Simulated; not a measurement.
This script for a ladder of methods at one geometry of C2H7NOSi, SMILES C=CO[SiH2]N with the DFT code, driven from Python holds a mistake.

The script reads `c2h7nosi.xyz`:
```text
12

C    -2.35910   -0.25780    0.83870
C    -1.21500   -0.38800    0.25980
O    -0.10980    0.15910    0.79220
Si    1.49110   -0.11190    0.14100
N     1.42430    0.55810   -1.42330
H    -3.30010   -0.62530    0.38310
H    -2.48730    0.36300    1.74530
H    -1.04570   -0.93290   -0.66280
H     1.71170   -1.54770    0.05010
H     2.47130    0.58150    0.92920
H     1.09550    1.52750   -1.29820
H     2.40010    0.61920   -1.72100
```

`run_methods.py`
```python
from pathlib import Path
import logging
import sys

import dft as az
import numpy as np

logging.basicConfig(stream=sys.stdout, format="[%(levelname)s] %(message)s")
logger = logging.getLogger("calc")
logger.setLevel(logging.INFO)

BASIS_SET = "def2-SVP"


def main() -> None:
    geometry = az.Crystal.molecule_from_extxyz("c2h7nosi.xyz")

    base = geometry.calculation().basis(gaussian=BASIS_SET)

    logger.info("functional    E (Ha)        dipole (D)   HOMO (eV)  LUMO (eV)")
    for name in ["r2scan", "revpbe", "lc_wpbe", "blyp", "hse06", "pbe"]:
        summary = base.functional(name).forces().orbitals().run(cores=2, runs_dir="runs").report
        lines = Path(summary["orbitals_path"]).read_text().splitlines()
        field_of = lambda key: [line.split("=")[1].strip() for line in lines if line.startswith(key)]
        orbitals = [(27.211386 * float(e), s, float(n)) for e, s, n in zip(field_of("Ene="), field_of("Spin="), field_of("Occup="))]
        homo = max(e for e, _, n in orbitals if n > 0.5)
        lumo = min(e for e, _, n in orbitals if n < 0.5)
        dipole = 4.803205 * np.linalg.norm(summary["charge_distribution"]["dipole_moment_e_ang"])
        logger.info(f"{name:10s} {summary['free_energy_ev'] / 27.211386246:14.6f} {dipole:9.3f} {homo:11.3f} {lumo:10.3f}")


if __name__ == "__main__":
    main()
```

```console
$ python run_methods.py
[INFO] functional    E (Ha)        dipole (D)   HOMO (eV)  LUMO (eV)
Traceback (most recent call last):
  File "run_methods.py", line 33, in <module>
    main()
    ~~~~^^
  File "run_methods.py", line 22, in main
    summary = base.functional(name).forces().orbitals().run(cores=2, runs_dir="runs").report
              ~~~~~~~~~~~~~~~~~~~~~~~~~~~~~~~~~~~~~~~~~~~~~^^^^^^^^^^^^^^^^^^^^^^^^^^
TypeError: Calculation.run() got an unexpected keyword argument 'cores'
```

Why does it end like this?

The fault: run() has no such keyword. Mended:

```diff
--- before
+++ after
@@ -21,3 +21,3 @@
     for name in ["r2scan", "revpbe", "lc_wpbe", "blyp", "hse06", "pbe"]:
-        summary = base.functional(name).forces().orbitals().run(cores=2, runs_dir="runs").report
+        summary = base.functional(name).forces().orbitals().run(runs_dir="runs").report
         lines = Path(summary["orbitals_path"]).read_text().splitlines()
```

After the fix:

Running `python run_methods.py` prints:
```text
[INFO] functional    E (Ha)        dipole (D)   HOMO (eV)  LUMO (eV)
[INFO] r2scan        -499.509483     2.461      -5.548      0.219
[INFO] revpbe        -499.525620     2.428      -5.225     -0.079
[INFO] lc_wpbe       -499.435641     2.473      -9.243      3.090
[INFO] blyp          -499.569746     2.399      -5.089     -0.050
[INFO] hse06         -499.274573     2.456      -6.123      0.360
[INFO] pbe           -499.245001     2.432      -5.276     -0.191
```

Caveats:
- Total energies depend on the basis set; only differences at equal settings carry meaning.
- The geometry is a force-field or estimated start, not a minimum of this method, and the basis set is short of its limit. A lower total doesn't mark the better method: functionals have no common bound, and MP2 and coupled cluster aren't variational.
- Levels such as HOMO and LUMO are orbital energies: with these approximate functionals they aren't the ionisation energy and electron affinity, and their gap isn't the fundamental gap.
- hse06 follows the composition of plane-wave codes, whose totals differ by tens of mHa, up to about 0.1 Ha, from the form usual in Gaussian-basis programs (wpbeh).
- It ran for 16 s on 1 thread of Intel(R) Xeon(R) 6975P-C (Granite Rapids) (shared host), peak memory 0.31 GiB.

(Lines on the test bed's own set-up are left out of the output.)
